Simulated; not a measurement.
# Sc3AlN: lattice vibrations and screening, part 3 of 4

Aim: for Sc3AlN, find the equilibrium cell, compute its response, tighten the relaxation for response calculations, get the zone-centre modes and read the electric field gradients at the nuclei.

DFT PBE, scalar-relativistic, plane waves, PAW. This is a trial structure built by rule; it need not be a known or stable form of this composition.

## (5) A stricter relaxation, with the smearing for a metal

Response runs need a geometry at rest under their own mesh and occupations; hence this stricter relaxation.

input.yaml

```yaml
crystal:
  lattice:
    - [4.4152353613, 0.0, 0.0]
    - [0.0, 4.4152353613, 0.0]
    - [0.0, 0.0, 4.4152353613]
  atoms:
    - { symbol: Sc, position: [0.5, 0.5, 0.0] }
    - { symbol: Sc, position: [0.0, 0.5, 0.5] }
    - { symbol: Sc, position: [0.5, 0.0, 0.5] }
    - { symbol: Al, position: [0.0, 0.0, 0.0] }
    - { symbol: "N", position: [0.5, 0.5, 0.5] }
basis:
  ecutwfc: 420
kpoints:
  mp_grid: { grid: [8, 8, 8] }
hamiltonian:
  xc: pbe
scf:
  occupations: { method: fermi_dirac, width: 0.15 }
output:
  forces: true
  stress: true
  eigenvalues: true
relax:
  adjacent_minimum: "off"
  f_tol: 0.001
  max_steps: 60
  cell: { stress_tol: 0.01 }
```

Started as:

```sh
$ dft run input.yaml --threads 2 --pin off --max-ram 7168MiB --backend cpu --events-out ev --progress --plain --runs-dir out
```

What it wrote:

```text
Warning: RAYON_NUM_THREADS=2 ignored (pool sized by the plan → 2); use --threads N
band count auto-derived: 27 (N_el = 41.0; filled up to band 21; 26 by the electrons, moments and atoms)
Engine: dft, aarch64-unknown-linux-gnu
Pseudopotentials: kind: paw
Pseudopotential: Sc, paw, valence charge 11, recommended cutoff 420 eV (normal), Sc.paw
Pseudopotential: Al, paw, valence charge 3, recommended cutoff 420 eV (normal), Al.paw
Pseudopotential: N, paw, valence charge 5, recommended cutoff 420 eV (normal), N.paw
Functional definition: PBE
  parameter kappa = 0.804
  parameter beta = 0.06672455060314922
  exchange = pbe_x(kappa = kappa, mu = beta*pi^2/3)
  correlation = pbe_c(beta = beta)
Crystal: 5 atoms, lattice volume = 86.072 Å³
Basis set: ecut = 420 eV, 1743 PW (Γ), exchange–correlation on 60×60×60 points (8 copies of the dense FFT grid, shifted against one another)
Bands: 27, of which v1, the nominal top of the filled ones, is band 21 counted from 1 (20 counted from 0)
Symmetry: 48 space group operations
Space group: Pm-3m (ITA 221), of the structure as read, at distance tolerance 4.4e-5 Å
k-points: 35 of 512
Non-local potential: Sc, projectors of the file, l = 0: 3, l = 1: 2, l = 2: 3, l = 3: 1
Non-local potential: Al, projectors of the file, l = 0: 2, l = 1: 2, l = 2: 1
Non-local potential: N, projectors of the file, l = 0: 2, l = 1: 2, l = 2: 1
PAW form: soft (Blöchl's): semilocal exchange-correlation on the pseudo side does not see the compensation charge
PAW one-centre angular grid: Sc, 590 points (default); XC on 64 Gauss nodes
PAW one-centre angular grid: Al, 110 points (default); XC on 64 Gauss nodes
PAW one-centre angular grid: N, 110 points (default); XC on 64 Gauss nodes
Initial density: superposition of atomic densities (neutral atoms: chi_scale 0, normalization atom), corrected by the library's trained network
Initial wavefunctions: pseudopotential atomic-orbital guess
Functional: x = pbe(κ = 0.804, μ = 0.2195149727645171), c = pbe(β = 0.06672455060314922)
SCF iter   1: F=—  HF=-7334.427074 eV  |F-HF|=—  |Δ(HF+E_count)|=         —  Δρ=1.65e-3  dr2=5.95e-3  ethr=1.77e-3  ⟨swp⟩=4.8  Hψ=4055  notcnv=0
preconditioner: auto → Kerker (q_TF=auto, 2.411 Å⁻¹)  [metal: Δε(μ)=0.062 eV  Ē_g=5.916 eV  σ=0.150 eV  W_gap=0.10  n_scr=18 (ndim 8)  ℏωp=16.5 eV  f_vac=0.000  D(μ)=2.25/eV (n_scr^D=18)]
SCF iter   2: F=—  HF=-7334.425789 eV  |F-HF|=—  |Δ(HF+E_count)|=   1.28e-3  Δρ=9.53e-4  dr2=2.16e-3  ethr=1.45e-5  ⟨swp⟩=1.2  Hψ=1232  notcnv=0
SCF iter   3: F=—  HF=-7334.425361 eV  |F-HF|=—  |Δ(HF+E_count)|=   4.28e-4  Δρ=2.25e-4  dr2=1.13e-4  ethr=5.28e-6  ⟨swp⟩=2.0  Hψ=1200  notcnv=0
SCF iter   4: F=—  HF=-7334.425333 eV  |F-HF|=—  |Δ(HF+E_count)|=   2.77e-5  Δρ=1.61e-4  dr2=1.95e-5  ethr=2.76e-7  ⟨swp⟩=2.0  Hψ=1240  notcnv=0
SCF iter   5: F=—  HF=-7334.424971 eV  |F-HF|=—  |Δ(HF+E_count)|=   3.62e-4  Δρ=4.04e-5  dr2=1.12e-6  ethr=4.76e-8  ⟨swp⟩=2.2  Hψ=1597  notcnv=0
SCF iter   6: F=-7334.424971 eV  HF=-7334.424971 eV  |F-HF|=3.46e-9  |Δ(HF+E_count)|=   2.77e-7  Δρ=7.43e-6  dr2=3.46e-8  ethr=2.44e-10  ⟨swp⟩=2.6  Hψ=3165  notcnv=0
SCF 1 converged in 6 iterations: F = -7334.424971 eV  dr2 = 3.46e-8
relax step   1: F+E_penalty+E_count = -7334.42497114 eV  Δ(F+E_penalty+E_count) = +0.000e0 eV  max|allowed force component| = 1.731e-28 eV/Å  Δτ_max = 0.0000 Å  P = +0.174 GPa  Ω = 86.072 Å³  (6 SCF iters, dr2 threshold 1.00e-7 eV, accepted)
Crystal: 5 atoms, lattice volume = 86.255 Å³
Initial density: handed on by an earlier stage of this run
Initial wavefunctions: those handed on with the density
iter 1 solved again at ethr=1.05e-7 eV; its pass at ethr=3.10e-3 eV (dr2=4.32e-5 eV) is discarded
SCF iter   1: F=—  HF=-7334.425252 eV  |F-HF|=—  |Δ(HF+E_count)|=         —  Δρ=1.87e-4  dr2=4.17e-5  ethr=1.05e-7  ⟨swp⟩=2.8  Hψ=5145  notcnv=0
preconditioner: auto → Kerker (q_TF=auto, 2.410 Å⁻¹)  [metal: Δε(μ)=0.073 eV  Ē_g=5.908 eV  σ=0.150 eV  W_gap=0.12  n_scr=18 (ndim 8)  ℏωp=16.5 eV  f_vac=0.000  D(μ)=2.26/eV (n_scr^D=18)]
SCF iter   2: F=—  HF=-7334.424885 eV  |F-HF|=—  |Δ(HF+E_count)|=   3.67e-4  Δρ=4.16e-5  dr2=1.80e-6  ethr=1.02e-7  ⟨swp⟩=2.0  Hψ=1148  notcnv=0
SCF iter   3: F=—  HF=-7334.424885 eV  |F-HF|=—  |Δ(HF+E_count)|=   2.28e-7  Δρ=2.26e-5  dr2=7.20e-7  ethr=4.39e-9  ⟨swp⟩=1.8  Hψ=1039  notcnv=0
SCF iter   4: F=-7334.424884 eV  HF=-7334.424884 eV  |F-HF|=1.55e-8  |Δ(HF+E_count)|=   1.54e-7  Δρ=5.09e-6  dr2=3.13e-8  ethr=1.84e-10  ⟨swp⟩=3.0  Hψ=3140  notcnv=0
SCF 2 converged in 4 iterations: F = -7334.424884 eV  dr2 = 3.13e-8
relax step   2: F+E_penalty+E_count = -7334.42488448 eV  Δ(F+E_penalty+E_count) = +8.666e-5 eV  max|allowed force component| = 1.215e-29 eV/Å  Δτ_max = 0.0000 Å  P = -0.058 GPa  Ω = 86.255 Å³  energy of the carried Pulay correction = -1.522e-4 eV  (4 SCF iters, dr2 threshold 7.53e-8 eV, accepted)
Crystal: 5 atoms, lattice volume = 86.209 Å³
iter 1 solved again at ethr=8.46e-9 eV; its pass at ethr=3.10e-3 eV (dr2=3.47e-6 eV) is discarded
SCF iter   1: F=—  HF=-7334.425290 eV  |F-HF|=—  |Δ(HF+E_count)|=         —  Δρ=5.59e-5  dr2=3.29e-6  ethr=8.46e-9  ⟨swp⟩=3.0  Hψ=5146  notcnv=0
preconditioner: auto → Kerker (q_TF=auto, 2.410 Å⁻¹)  [metal: Δε(μ)=0.073 eV  Ē_g=5.912 eV  σ=0.150 eV  W_gap=0.12  n_scr=18 (ndim 8)  ℏωp=16.5 eV  f_vac=0.000  D(μ)=2.26/eV (n_scr^D=18)]
SCF iter   2: F=—  HF=-7334.424931 eV  |F-HF|=—  |Δ(HF+E_count)|=   3.59e-4  Δρ=1.49e-5  dr2=1.76e-7  ethr=8.01e-9  ⟨swp⟩=2.0  Hψ=1680  notcnv=0
SCF iter   3: F=—  HF=-7334.424931 eV  |F-HF|=—  |Δ(HF+E_count)|=   2.35e-8  Δρ=5.57e-6  dr2=3.34e-8  ethr=4.29e-10  ⟨swp⟩=2.0  Hψ=1164  notcnv=0
SCF iter   4: F=-7334.424931 eV  HF=-7334.424931 eV  |F-HF|=1.69e-9  |Δ(HF+E_count)|=   3.10e-9  Δρ=1.39e-6  dr2=2.46e-9  ethr=2.06e-11  ⟨swp⟩=4.0  Hψ=2838  notcnv=0
SCF 3 converged in 4 iterations: F = -7334.424931 eV  dr2 = 2.46e-9
relax step   3: F+E_penalty+E_count = -7334.42493105 eV  Δ(F+E_penalty+E_count) = -4.657e-5 eV  max|allowed force component| = 8.651e-30 eV/Å  Δτ_max = 0.0000 Å  P = -0.000 GPa  Ω = 86.209 Å³  energy of the carried Pulay correction = -1.140e-4 eV  (4 SCF iters, dr2 threshold 8.43e-9 eV, accepted)
Initial wavefunctions: pseudopotential atomic-orbital guess (no wavefunctions were taken with the density)
iter 1 solved again at ethr=6.58e-9 eV; its pass at ethr=3.10e-3 eV (dr2=2.70e-6 eV) is discarded
SCF iter   1: F=—  HF=-7334.425406 eV  |F-HF|=—  |Δ(HF+E_count)|=         —  Δρ=1.60e-5  dr2=1.23e-7  ethr=6.58e-9  ⟨swp⟩=3.7  Hψ=6826  notcnv=0
preconditioner: auto → Kerker (q_TF=auto, 2.410 Å⁻¹)  [metal: Δε(μ)=0.073 eV  Ē_g=5.911 eV  σ=0.150 eV  W_gap=0.12  n_scr=18 (ndim 8)  ℏωp=16.5 eV  f_vac=0.000  D(μ)=2.26/eV (n_scr^D=18)]
SCF iter   2: F=—  HF=-7334.425047 eV  |F-HF|=—  |Δ(HF+E_count)|=   3.59e-4  Δρ=8.50e-6  dr2=6.20e-8  ethr=3.00e-10  ⟨swp⟩=2.9  Hψ=1972  notcnv=0
SCF iter   3: F=—  HF=-7334.425047 eV  |F-HF|=—  |Δ(HF+E_count)|=   6.36e-9  Δρ=4.27e-6  dr2=1.20e-8  ethr=1.51e-10  ⟨swp⟩=2.0  Hψ=1116  notcnv=0
SCF iter   4: F=—  HF=-7334.425047 eV  |F-HF|=—  |Δ(HF+E_count)|=  9.55e-10  Δρ=2.12e-6  dr2=2.40e-9  ethr=2.93e-11  ⟨swp⟩=2.0  Hψ=1061  notcnv=0
SCF iter   5: F=—  HF=-7334.425047 eV  |F-HF|=—  |Δ(HF+E_count)|=  7.77e-10  Δρ=4.18e-7  dr2=9.38e-11  ethr=5.85e-12  ⟨swp⟩=2.0  Hψ=1212  notcnv=0
SCF iter   6: F=—  HF=-7334.425047 eV  |F-HF|=—  |Δ(HF+E_count)|=  1.46e-11  Δρ=2.09e-7  dr2=2.33e-11  ethr=1.00e-12  ⟨swp⟩=1.0  Hψ=945  notcnv=0
SCF iter   7: F=—  HF=-7334.425047 eV  |F-HF|=—  |Δ(HF+E_count)|=  7.28e-12  Δρ=1.31e-7  dr2=9.07e-12  ethr=1.00e-12  ⟨swp⟩=1.0  Hψ=945  notcnv=0
SCF iter   8: F=—  HF=-7334.425047 eV  |F-HF|=—  |Δ(HF+E_count)|=  9.09e-13  Δρ=7.04e-8  dr2=2.61e-12  ethr=1.00e-12  ⟨swp⟩=1.0  Hψ=945  notcnv=0
SCF iter   9: F=-7334.425047 eV  HF=-7334.425047 eV  |F-HF|=0.00e0  |Δ(HF+E_count)|=  1.82e-12  Δρ=3.58e-8  dr2=6.74e-13  ethr=1.00e-12  ⟨swp⟩=4.0  Hψ=2840  notcnv=0
SCF 4 converged in 9 iterations: F = -7334.425047 eV  dr2 = 6.74e-13
relax step   4: F+E_penalty+E_count = -7334.42504711 eV  Δ(F+E_penalty+E_count) = -1.161e-4 eV  max|allowed force component| = 1.108e-29 eV/Å  Δτ_max = 0.0000 Å  P = +0.001 GPa  Ω = 86.209 Å³  stress off target by 1.43e-3 GPa  SCF on the basis re-selected at this cell (its energy is not comparable with the rows above)  (9 SCF iters)
basis re-selected at this cell: Δ(F+E_penalty+E_count) = -1.161e-4 eV, ΔP = +0.002 GPa vs the last step (what re-selecting the basis moved, of the pressure what is left beyond the Pulay correction that the steps carried, after the strain that the cell walked since its last selection, with what the two solves' SCF thresholds leave and, on support functions, any second-order correction that the steps lacked; it is no measure of the basis error at this ecutwfc). This SCF's stress stands 1.43e-3 GPa from its target on what of the cell is left free (relax.cell.stress_tol is 1.00e-2 GPa) and its largest allowed force component is 1.11e-29 eV/Å (relax.f_tol is 1.00e-3 eV/Å): within both
SCF converged after 9 iterations
Free energy (F): -7334.425047 eV
Harris-Foulkes:  -7334.425047 eV  (|F-HF|=0.00e0)
Internal energy: -7334.257722 eV  (E = F + TS)
E sigma→0 (E₀):  -7334.341385 eV
Entropy (-TS):   -0.167325 eV (-33.465 meV/atom)
Fermi energy:    10.510212 eV
--- Per-component energies (eV) ---
  E_band       = -443.942571
  E_kinetic    = 941.261507
  E_local      = -2974.700191  (includes V_loc(G=0)·N_el)
  E_nonlocal   = 302.514560
  E_hartree    = 1077.150841
  E_xc         = -415.797770
  E_vxc        = -496.875262  (∫ρ·V_xc dr)
  E_paw        = -3460.798946  (= ΣΔE_a)
  E_vpaw       = -370.444968  (= ΣTr[D̂ρ^β])
  E_aug_tail   = 0.000113  (compensation charges beyond the density's cutoff)
  E_ewald      = -2803.887836
  E_smearing   = -0.167325  (= −TS)
  E_closure    = -0.000000  (closes the sum)
  Σ components = -7334.425047   (vs F -7334.425047, Δ=0.00e0)
--- Forces (eV/Å), atoms counted from 1 ---
  atom   1  Sc     0.00000000     0.00000000     0.00000000
  atom   2  Sc     0.00000000    -0.00000000     0.00000000
  atom   3  Sc     0.00000000    -0.00000000     0.00000000
  atom   4  Al    -0.00000000     0.00000000    -0.00000000
  atom   5  N     -0.00000000    -0.00000000    -0.00000000
  max |Σ_I F_I| component: 1.82e-29 eV/Å
--- Stress (GPa, compression-positive) ---
        0.001428      -0.000000      -0.000000
       -0.000000       0.001428      -0.000000
       -0.000000      -0.000000       0.001428
  P = ⅓ Tr σ = 0.0014 GPa (0.014 kbar)
--- Band table (eV; the first three rows and the last of 35) ---
  k-point 0: bands = ["-38.9170", "-38.8066", "-38.8066", "-17.7592", "-17.7592", "-17.7592", "-17.4809", "-17.4809", "-17.4809", "-17.3280", "-17.3280", "-17.3280", "-4.4163", "3.9607", "7.5248", "7.5248", "7.5248", "9.4346", "9.4346", "9.9155", "9.9155", "9.9155", "11.9662", "11.9662", "11.9662", "12.7985", "12.7985"]
  k-point 1: bands = ["-38.9132", "-38.8103", "-38.8066", "-17.7497", "-17.7497", "-17.7468", "-17.4839", "-17.4839", "-17.4821", "-17.3490", "-17.3347", "-17.3347", "-4.3501", "4.0544", "7.2399", "7.4673", "7.4673", "9.2561", "9.5617", "9.8724", "9.8724", "9.9714", "11.7127", "11.9874", "11.9874", "12.6988", "13.0870"]
  k-point 2: bands = ["-38.9029", "-38.8205", "-38.8065", "-17.7244", "-17.7244", "-17.7099", "-17.4937", "-17.4937", "-17.4851", "-17.4065", "-17.3508", "-17.3508", "-4.1847", "4.2932", "6.6928", "7.3392", "7.3392", "8.5988", "9.7551", "9.7551", "9.9139", "10.1237", "11.6269", "12.1986", "12.1986", "12.4433", "13.6149"]
  k-point 34: bands = ["-38.8424", "-38.8424", "-38.8424", "-18.0695", "-17.7036", "-17.7036", "-17.7036", "-17.3468", "-17.3468", "-17.3468", "-17.3078", "-17.3078", "-2.9861", "5.1935", "5.1935", "5.1935", "5.7409", "9.2624", "9.2624", "9.2624", "11.0035", "11.0035", "11.0035", "11.8938", "11.8938", "11.8938", "13.2890"]
--- Relaxed structure (3 steps of the walk, 3 accepted, 1 SCFs on fresh bases) ---
  F+E_penalty+E_count = -7334.42504711 eV   max|allowed force component| = 1.108e-29 eV/Å   (the final SCF, on the basis selected at the relaxed cell)
  cell:  # Å, volume = 86.2087 Å³
    - [4.417572833685541, -5.657419211637505e-34, -2.6481536735324493e-34]
    - [-5.657419211637505e-34, 4.417572833685541, -4.0123540508067405e-36]
    - [-8.024708101613481e-36, -4.0123540508067405e-36, 4.417572833685541]
  atoms:
    - { symbol: Sc, position: [0.5, 0.5, -1.163202584858674e-35] }
    - { symbol: Sc, position: [-7.270016155665492e-36, 0.5, 0.5] }
    - { symbol: Sc, position: [0.5, 1.7811539580526736e-35, 0.5] }
    - { symbol: Al, position: [1.0905024232770082e-35, -3.635008076972347e-37, 6.543014539862065e-36] }
    - { symbol: N, position: [0.5, 0.5, 0.5] }
```

Run time: 10 s. Hardware: 2 threads of Arm Neoverse V2, shared host; peak memory 0.4 GiB.

Step by step:

| step | energy from step 1 (eV/cell) | largest force component (eV/Å) | pressure (GPa) | volume (Å³) |
| --- | --- | --- | --- | --- |
| 1 | 0.0000 | 0.0000 | 0.17 | 86.07 |
| 2 | 0.0001 | 0.0000 | -0.06 | 86.25 |
| 3 | 0.0000 | 0.0000 | 0.00 | 86.21 |
| 4 | -0.0001 | 0.0000 | 0.00 | 86.21 |

Step 1 is the start. Step 4 repeats the geometry before it on a plane-wave basis chosen anew for that cell, so its energy need not be comparable with the rows above.

|  | before | after | change |
| --- | --- | --- | --- |
| a (Å) | 4.415 | 4.418 | +0.1 % |
| b (Å) | 4.415 | 4.418 | +0.1 % |
| c (Å) | 4.415 | 4.418 | +0.1 % |
| volume (Å³/atom) | 17.21 | 17.24 | +0.2 % |
| shortest distance (Å) | 2.208 | 2.209 | +0.1 % |
| space group (0.01 Å) | Pm-3m | Pm-3m | same |

The run keeps the 48 symmetry operations of the start, so it could not have lowered the symmetry.

## (6) Changed: ecutwfc 29.4 Ry

input.yaml

```yaml
crystal:
  lattice:
    - [4.4175728337, 0.0, 0.0]
    - [0.0, 4.4175728337, 0.0]
    - [0.0, 0.0, 4.4175728337]
  atoms:
    - { symbol: Sc, position: [0.5, 0.5, 0.0] }
    - { symbol: Sc, position: [0.0, 0.5, 0.5] }
    - { symbol: Sc, position: [0.5, 0.0, 0.5] }
    - { symbol: Al, position: [0.0, 0.0, 0.0] }
    - { symbol: "N", position: [0.5, 0.5, 0.5] }
basis:
  ecutwfc: "29.4 Ry"
kpoints:
  mp_grid: { grid: [8, 8, 8] }
hamiltonian:
  xc: pbe
scf:
  occupations: { method: fermi_dirac, width: 0.15 }
output:
  forces: true
  eigenvalues: true
  stress: true
```

Started as:

```sh
$ dft run input.yaml --threads 2 --pin off --max-ram 7168MiB --backend cpu --events-out ev --progress --plain --runs-dir out
```

What it wrote (excerpt; [...] marks lines left out):

```text
Warning: basis.ecutwfc = 400.00737781602356 eV is below the records' recommended 420 eV, and the density's cutoff is lower with it unless basis.ecutrho_ratio is high enough to keep the records' density cutoff: compare with a run at a higher cutoff
Warning: RAYON_NUM_THREADS=2 ignored (pool sized by the plan → 2); use --threads N
band count auto-derived: 27 (N_el = 41.0; filled up to band 21; 26 by the electrons, moments and atoms)
[...]
[... 2 set-up lines as earlier in the session ...]
[...]
Fermi energy:    10.510368 eV
[...]
--- Forces (eV/Å), atoms counted from 1 ---
  atom   1  Sc     0.00000000     0.00000000    -0.00000000
  atom   2  Sc     0.00000000    -0.00000000    -0.00000000
  atom   3  Sc     0.00000000    -0.00000000    -0.00000000
  atom   4  Al    -0.00000000    -0.00000000     0.00000000
  atom   5  N      0.00000000     0.00000000    -0.00000000
[...]
--- Stress (GPa, compression-positive) ---
        0.006463       0.000000       0.000000
        0.000000       0.006463       0.000000
        0.000000       0.000000       0.006463
  P = ⅓ Tr σ = 0.0065 GPa (0.065 kbar)
--- Band table (eV; the first three rows and the last of 35) ---
[... band rows left out ...]
[...]
```

Run time: 2.2 s. Hardware: 2 threads of Arm Neoverse V2, shared host; peak memory 0.37 GiB.

| run | ending | energy change | pressure (GPa) | gap (eV) | force (eV/Å) | cycles | time |
| --- | --- | --- | --- | --- | --- | --- | --- |
| step 5 | converged | 0 | 0.0 | 0.00 | 0.00 | 23 | 10 s |
| variant | converged | +1.4 meV/atom | 0.0 | 0.00 | 0.00 | 6 | 2.2 s |

Changing the cutoff moves the energy by +1.4 meV/atom. The lower cutoff gives the higher energy: the smaller basis describes the state less well. The log warns that the cutoff is under what these potentials recommend, so the shift is basis error.

[end of part 3 of 4]
